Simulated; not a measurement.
# N on a two-dimensional sheet of TeMoS of the 1H type: a line through an energy map

How does the energy of N on a two-dimensional sheet of TeMoS of the 1H type (3 atoms of substrate and one adsorbate in a 1 × 1 cell) vary with position of N4 along the long diagonal of the hexagonal surface cell, from above S2, at height of N4 above the plane of S2 = 1.91 Å?

Method: DFT PBE+D3(BJ), scalar-relativistic, plane waves, PAW.

17 further runs of the same task are left out: 17 set aside as unsound or not needed.

## (1) The system as given

It takes space group P3m1 (No. 156, trigonal). Conventional cell: a = 3.327 Å, b = 3.327 Å, c = 20.390 Å, α = 90.00°, β = 90.00°, γ = 120.00°. Around Mo (site symmetry 3m) lie 3 S at 2.42 Å and 3 Te at 2.71 Å. S (site symmetry 3m) is surrounded by 1 N at 1.91 Å and 3 Mo at 2.42 Å. Around Te (site symmetry 3m) lie 3 Mo at 2.71 Å. N (site symmetry 3m) has 1 S at 1.91 Å as nearest neighbours.

Coordinates:

```
Mo S Te N
1.0
     3.32720    0.00000    0.00000
    -1.66360    2.88144    0.00000
     0.00000    0.00000   20.38961
Mo S Te N
1 1 1 1
Direct
  0.00000 0.00000 0.28989
  0.33333 0.66667 0.36242
  0.33333 0.66667 0.19618
  0.33333 0.66667 0.45610
```

This is the geometry of the first run shown, built on a cell relaxed beforehand with the same method.

## (2) The scan

Atoms count from 1 in the order of the input.

N is moved along a line over the surface and along the normal, above a rigid substrate.

First coordinate, position of N4 along the long diagonal of the hexagonal surface cell, from above S2: 9 values from 0.00 to 5.12 Å, periodic. Second coordinate, height of N4 above the plane of S2: 8 values from −0.30 to 3.51 Å.

Nothing else is relaxed. Points are written as (first, second).

## (3) The run at (0.00 Å, 1.91 Å)

The cell repeats along c, and a dipole correction in the vacuum removes the field between the copies.

input.yaml

```yaml
crystal:
  lattice:
    - [3.3271967821, 0.0, 0.0]
    - [-1.663598391, 2.8814369367, 0.0]
    - [0.0, 0.0, 20.3896111321]
  atoms:
    - { symbol: Mo, position: [0.0, 0.0, 0.2898906603] }
    - { symbol: S, position: [0.3333333333, 0.6666666667, 0.3624204054] }
    - { symbol: Te, position: [0.3333333333, 0.6666666667, 0.1961783368] }
    - { symbol: "N", position: [0.3333333333, 0.6666666667, 0.4560955612], spin: 3.0 }
basis:
  ecutwfc: 420
kpoints:
  mp_grid: { grid: [9, 9, 1] }
hamiltonian:
  xc: pbe
  dispersion: d3bj
scf:
  occupations: { method: gaussian, width: 0.05 }
output:
  forces: true
  eigenvalues: true
  populations: true
  write_density: true
  write_potential: true
  elf: true
  volumetric_format: npy
magnetization:
  spin_polarized: true
efield:
  axis: 3
  dipole_correction: true
  ramp_width: 0.04
```

On the command line:

```sh
$ dft run input.yaml --threads 1 --pin off --max-ram 3072MiB --backend cpu --events-out ev --progress --plain --runs-dir out
```

The log of the run, cut to the lines that bear on the results:

```text
Warning: RAYON_NUM_THREADS=1 ignored (pool sized by the plan → 1); use --threads N
[...]
Pseudopotentials: kind: paw
Pseudopotential: Mo, paw, valence charge 14, recommended cutoff 420 eV (normal), Mo.paw
Pseudopotential: S, paw, valence charge 6, recommended cutoff 420 eV (normal), S.paw
Pseudopotential: Te, paw, valence charge 16, recommended cutoff 420 eV (normal), Te.paw
Pseudopotential: N, paw, valence charge 5, recommended cutoff 420 eV (normal), N.paw
Functional definition: PBE
[...]
Crystal: 4 atoms, lattice volume = 195.477 Å³
Basis set: ecut = 420 eV, 3861 PW (Γ), exchange–correlation on 48×48×288 points (8 copies of the dense FFT grid, shifted against one another)
Bands: 27, of which v1, the nominal top of the filled ones, is band 21 counted from 1 (20 counted from 0)
Symmetry: 6 space group operations
k-points: 12 of 81 (time reversal used)
[...]
Starting moments: Σ|m| = 3 μB on 1 of 4 sites
[...]
SCF iter   1: F=—  HF=-13221.039647 eV  |F-HF|=—  |Δ(HF+E_count)|=         —  Δρ=3.95e-2 (↑3.01e-2 ↓3.95e-2)  dr2=7.27e0  dr2_m=1.39e0  M=1.135 μB ∫|m|=1.307 μB  β_m=0.48  ethr=3.10e-3  p=0.000 e·Å  D=2.12e-6 V/Å  ΔV_dip=-0.00 eV  dr2_dipole=1.41e0  V_vac-E_F(+/−)=4.98/4.98 eV  ⟨swp⟩=10.4 [...]
spin=Collinear: LDOS preconditioning applied to the charge; magnetization (m = ρ↑ − ρ↓) channel mixes plain (no charge-response kernel on spin).
density mixer auto → msr1: a metal under ldos (density of states about μ 1.72 of a free-electron gas's, 12 screened modes)
[...]
WARN: The output density's exchange-correlation potential varies sharply where the density is thin. Do not read a vacuum level from v_tot or v_xc, or from such a field of the output density. On a cell that repeats whose density bears no net charge and no dipole along the vacuum's axis use [...]
SCF converged after 14 iterations
Magnetization: 1.2698 μB (21.1349 up, 19.8651 down)
Absolute magnetization: 1.4436 μB (∫|ρ↑−ρ↓|, with the PAW one-centre terms)
Spin contamination: 0.1300 ħ² per cell (⟨S²⟩ above its minimum at these occupations)
Per-site moments (μB) at R_I (Å): [(0.004734105122053509, 1.0000115043189401), (-0.021074856701117032, 0.7878749997941142), (0.0009262370911336282, 1.117644750869483), (0.9534331461485358, 0.7878749997941142)]
Free energy (F): -13220.009202 eV
[...]
E sigma→0 (E₀):  -13220.007490 eV
Entropy (-TS):   -0.003424 eV (-0.856 meV/atom)
Fermi energy:    0.987298 eV
Dipole field:    D = -0.160163 V/Å  (p = -0.173020 e·Å, saw-weighted, corrected)
Work function:   Φ+ = 6.8899 eV   Φ− = 3.6242 eV
Levels:          The Fermi level and band energies are counted from a zero that moves with the ramp; work functions are not
[...]
--- Forces (eV/Å), atoms counted from 1 ---
  atom   1  Mo     0.00000000    -0.00000000     0.63589807
  atom   2  S      0.00000000    -0.00000000     3.24146386
  atom   3  Te    -0.00000000     0.00000000    -0.43678894
  atom   4  N     -0.00000000     0.00000000    -3.44057903
[...]
--- Band table (eV; the first three rows and the last of 24) ---
[... band rows left out ...]
[...]
--- Löwdin populations: 4 sites ---
  site symbol       q [e]    m [muB]
     0     Mo     13.9484     0.0095
     1      S      5.6349    -0.0711
     2     Te     15.8682     0.0038
     3      N      5.2644     1.3195
  spilling = 0.006929 (of n_electrons = 41.000000)
```

Run time: 11 s. Hardware: 1 thread of Intel Xeon 6975P-C (Granite Rapids), shared host; peak memory 0.55 GiB.

This gives work function 6.89 eV (top face), 3.62 eV (bottom face); dipole along +c -0.173 e·Å per cell.

Site by site:

```
atom  moment in the atom's sphere (μB)  Löwdin electrons
 Mo1                              0.00             13.95
  S2                             -0.02              5.63
 Te3                              0.00             15.87
  N4                              0.95              5.26
```

The Löwdin counts miss 0.28 of the 41 electrons, which the atomic orbitals do not span, so they are no charges.

Density in a lattice plane of the grid's cell (edges 3.33 and 20.39 Å, at 0.667 of the third edge), which holds S and Te and N.

Values in e/Å³, 12 rows by 6 columns:
```
0.00 0.00 0.00 0.00 0.00 0.00
0.00 0.00 0.00 0.00 0.00 0.00
0.00 0.00 0.00 0.00 0.00 0.00
0.00 0.00 0.00 0.00 0.00 0.00
0.00 0.00 0.00 0.00 0.00 0.00
0.04 0.17 0.34 0.17 0.04 0.01
0.11 0.52 1.02 0.52 0.11 0.04
0.37 0.90 1.02 0.89 0.38 0.23
0.31 0.43 0.49 0.42 0.31 0.26
0.28 1.16 3.61 1.19 0.29 0.12
0.01 0.01 0.01 0.01 0.01 0.00
0.00 0.00 0.00 0.00 0.00 0.00
```
Columns run along the first of these edges and rows up along the second, over one cell in 6 and 12 even steps from the bottom left corner. Atoms in the plane (fractional): S at (0.33, 0.36), Te at (0.33, 0.20), N at (0.33, 0.46).

ELF in the same plane.

Ten even steps from ' ' (0.00) to '@' (0.85):
```
            
            
            
            
            
            
            
            
            
--%%@@%%--  
**@@::@@**  
--%%@@%%--  
%%@@..@@##..
::------::--
==**++**==..
++::  ::++--
##%%##%%**..
..**%%**..  
            
            
```
Columns run along the first of these edges and rows up along the second, over one cell in 6 and 20 even steps from the bottom left corner. Atoms in the plane (fractional): S at (0.33, 0.36), Te at (0.33, 0.20), N at (0.33, 0.46).

Both are smooth fields of the valence electrons: close to the nuclei they are not physical.

Spin density (up less down) in a lattice plane of the grid's cell (edges 3.33 and 20.39 Å, at 0.667 of the third edge), which holds S and Te and N.

Values in e/Å³, 12 rows by 6 columns:
```
 0.00  0.00  0.00  0.00  0.00  0.00
 0.00  0.00  0.00  0.00  0.00  0.00
 0.00  0.00  0.00  0.00  0.00  0.00
 0.00  0.00  0.00  0.00  0.00  0.00
 0.00  0.00  0.00  0.00  0.00  0.00
 0.01  0.01  0.00  0.01  0.01  0.00
 0.01  0.05  0.01  0.05  0.01  0.00
 0.01  0.01 -0.01  0.01  0.01  0.00
 0.00  0.00  0.00  0.00  0.00  0.00
 0.00  0.00  0.00  0.00  0.00  0.00
 0.00  0.00  0.00  0.00  0.00  0.00
 0.00  0.00  0.00  0.00  0.00  0.00
```
Columns run along the first of these edges and rows up along the second, over one cell in 6 and 12 even steps from the bottom left corner. Atoms in the plane (fractional): S at (0.33, 0.36), Te at (0.33, 0.20), N at (0.33, 0.46).

Outside the cores ELF peaks at 0.90 beside N, off the lines to its neighbours, 0.7 Å from N; 0.90 in the shell around S, 0.8 Å from S; 0.85 beside Te, off the lines to its neighbours, 1.4 Å from Te.

## (4) Grid point (0.64 Å, 1.91 Å)

input.yaml, as its differences from that of step 3:

```diff
@@ -9,3 +9,3 @@
     - { symbol: Te, position: [0.3333333333, 0.6666666667, 0.1961783368] }
-    - { symbol: "N", position: [0.3333333333, 0.6666666667, 0.4560955612], spin: 3.0 }
+    - { symbol: "N", position: [0.4444444444, 0.5555555556, 0.4560955612], spin: 3.0 }
 basis:
@@ -23,6 +23,2 @@
   populations: true
-  write_density: true
-  write_potential: true
-  elf: true
-  volumetric_format: npy
 magnetization:
```

On the command line:

```sh
$ dft run input.yaml --threads 1 --pin off --max-ram 3072MiB --backend cpu --events-out ev --progress --plain --runs-dir out
```

The log of the run, cut to the lines that bear on the results:

```text
[...]
SCF converged after 15 iterations
Magnetization: 1.7316 μB (21.3658 up, 19.6342 down)
Absolute magnetization: 1.8198 μB (∫|ρ↑−ρ↓|, with the PAW one-centre terms)
Spin contamination: 0.0777 ħ² per cell (⟨S²⟩ above its minimum at these occupations)
Per-site moments (μB) at R_I (Å): [(0.06502384238675488, 1.000011504250804), (-0.009848662996695809, 0.830970866138748), (0.011132385905490177, 1.117644750808518), (1.2448207588168594, 0.830970866138748)]
Free energy (F): -13219.600966 eV
[...]
E sigma→0 (E₀):  -13219.598403 eV
Entropy (-TS):   -0.005127 eV (-1.282 meV/atom)
Fermi energy:    1.005853 eV
Dipole field:    D = -0.139450 V/Å  (p = -0.150645 e·Å, saw-weighted, corrected)
Work function:   Φ+ = 6.6379 eV   Φ− = 3.7945 eV
Levels:          The Fermi level and band energies are counted from a zero that moves with the ramp; work functions are not
[...]
--- Forces (eV/Å), atoms counted from 1 ---
  atom   1  Mo    -0.10334670     0.05966724     0.80261610
  atom   2  S      0.94282852    -0.54434230     2.06127266
  atom   3  Te     0.01553825    -0.00897101    -0.49356006
  atom   4  N     -0.85503266     0.49365334    -2.37035456
[...]
--- Band table (eV; the first three rows and the last of 50) ---
  k-point 0 ↑: bands = ["-60.7286", "-36.6539", "-36.6533", "-36.5749", "-36.5719", "-36.5646", "-34.9150", "-34.7290", "-34.7164", "-15.0200", "-13.0288", "-11.8038", "-5.5694", "-3.1053", "-2.9224", "-2.7715", "-1.2515", "-0.9277", "-0.8315", "-0.4408", "-0.1719", "2.0422", "2.5517", [...]
--- Löwdin populations: 4 sites ---
  site symbol       q [e]    m [muB]
     0     Mo     13.9331     0.0883
     1      S      5.7140    -0.0490
     2     Te     15.8624     0.0272
     3      N      5.2254     1.6524
  spilling = 0.006463 (of n_electrons = 41.000000)
```

Run time: 22 s. Hardware: 1 thread of Intel Xeon 6975P-C (Granite Rapids), shared host; peak memory 0.61 GiB.

From the log: work function 6.64 eV (top face), 3.79 eV (bottom face); dipole along +c -0.151 e·Å per cell.

## (5) Grid point (2.56 Å, 1.91 Å)

input.yaml, as its differences from that of step 4:

```diff
@@ -9,3 +9,3 @@
     - { symbol: Te, position: [0.3333333333, 0.6666666667, 0.1961783368] }
-    - { symbol: "N", position: [0.4444444444, 0.5555555556, 0.4560955612], spin: 3.0 }
+    - { symbol: "N", position: [0.7777777778, 0.2222222222, 0.4560955612], spin: 3.0 }
 basis:
```

On the command line:

```sh
$ dft run input.yaml --threads 1 --pin off --max-ram 3072MiB --backend cpu --events-out ev --progress --plain --runs-dir out
```

The log of the run, cut to the lines that bear on the results:

```text
[...]
SCF converged after 12 iterations
Magnetization: 3.0000 μB (22.0000 up, 19.0000 down)
Absolute magnetization: 3.0066 μB (∫|ρ↑−ρ↓|, with the PAW one-centre terms)
Spin contamination: 0.0076 ħ² per cell (⟨S²⟩ above its minimum at these occupations)
Per-site moments (μB) at R_I (Å): [(0.13678143248052527, 1.000011504250804), (0.07647209741772958, 1.000011504250804), (0.005492088127930565, 1.117644750808518), (2.368055440064748, 1.0531410023710246)]
Free energy (F): -13219.397780 eV
[...]
E sigma→0 (E₀):  -13219.397779 eV
Entropy (-TS):   -0.000002 eV (-0.001 meV/atom)
Fermi energy:    1.376991 eV
Dipole field:    D = -0.108383 V/Å  (p = -0.117084 e·Å, saw-weighted, corrected)
Work function:   Φ+ = 5.8006 eV   Φ− = 3.5907 eV
Levels:          The Fermi level and band energies are counted from a zero that moves with the ramp; work functions are not
[...]
--- Forces (eV/Å), atoms counted from 1 ---
  atom   1  Mo     0.08273780    -0.04776869    -0.09899651
  atom   2  S     -0.02800791     0.01617037    -0.23298872
  atom   3  Te     0.00784100    -0.00452700    -0.02384328
  atom   4  N     -0.06257790     0.03612937     0.35584274
[...]
--- Band table (eV; the first three rows and the last of 50) ---
  k-point 0 ↑: bands = ["-60.4131", "-36.3500", "-36.3499", "-36.2637", "-36.2636", "-36.2525", "-34.5985", "-34.3941", "-34.3904", "-14.0872", "-12.8215", "-11.8536", "-5.0757", "-2.4016", "-2.3898", "-2.2780", "-1.0322", "-0.7289", "-0.6667", "-0.4035", "-0.3776", "1.2634", "2.9944", [...]
--- Löwdin populations: 4 sites ---
  site symbol       q [e]    m [muB]
     0     Mo     13.8744     0.1824
     1      S      5.9439     0.0604
     2     Te     15.8636     0.0166
     3      N      5.0974     2.7242
  spilling = 0.005383 (of n_electrons = 41.000000)
```

Wall time 18 s (1 thread of Intel Xeon 6975P-C (Granite Rapids), shared host); peak memory 0.61 GiB.

Read from this run: gap on the mesh 0.23 eV (a mesh can miss band crossings, so it may be none); dipole along +c -0.117 e·Å per cell.

(Part 1 of 2 ends here.)
